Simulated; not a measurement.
# Li2Ru: the cost of one run

Computed with an electronic-structure code (DFT PBE, scalar-relativistic, plane waves, PAW, unless a step's input says otherwise).

## Step 1: The structure to begin with

The structure is trigonal, space group R3m (No. 160). Conventional cell: a = 2.747 Å, b = 2.747 Å, c = 15.952 Å, α = 90.00°, β = 90.00°, γ = 120.00°. Li (site symmetry 3m) is surrounded by 3 Ru at 2.05 Å. Around Ru (site symmetry 3m) lie 6 Li at 2.05 Å.

Coordinates:

```
CELL_PARAMETERS angstrom
1.37334 0.79290 5.31736
-1.37334 0.79290 5.31736
0.00000 -1.58579 5.31736
ATOMIC_POSITIONS crystal
Li 0.74840 0.74840 0.74840
Li 0.58490 0.58490 0.58490
Ru 0.00000 0.00000 0.00000
```

This is candidate A: 3R molybdenite type (R3m, No. 160).

(A quick probe on a coarse mesh, which set the mesh and smearing, is not shown.)

## Step 3: A loose first relaxation (candidate A)

Input file input.yaml:

```yaml
crystal:
  lattice:
    - [1.3733384325, 0.7928973137, 5.3173585371]
    - [-1.3733384325, 0.7928973137, 5.3173585371]
    - [0.0, -1.5857946273, 5.3173585371]
  atoms:
    - { symbol: Li, position: [0.7484, 0.7484, 0.7484] }
    - { symbol: Li, position: [0.5849, 0.5849, 0.5849] }
    - { symbol: Ru, position: [0.0, 0.0, 0.0] }
basis:
  ecutwfc: 420
kpoints:
  mp_grid: { grid: [6, 6, 6] }
hamiltonian:
  xc: pbe
scf:
  occupations: { method: gaussian, width: 0.1 }
  lower_state_search: "off"
output:
  forces: true
  stress: true
  eigenvalues: true
relax:
  adjacent_minimum: "off"
  f_tol: 0.04
  max_steps: 70
  cell: { stress_tol: 0.4 }
```

On the command line:

```bash
dft run input.yaml --threads 1 --pin off --max-ram 2560MiB --backend cpu --events-out ev --progress --plain --runs-dir out
```

Q: Estimate wall time and peak memory on 1 thread of Arm Neoverse V1, shared host.

About 36 s, with a peak of 0.32 GiB.
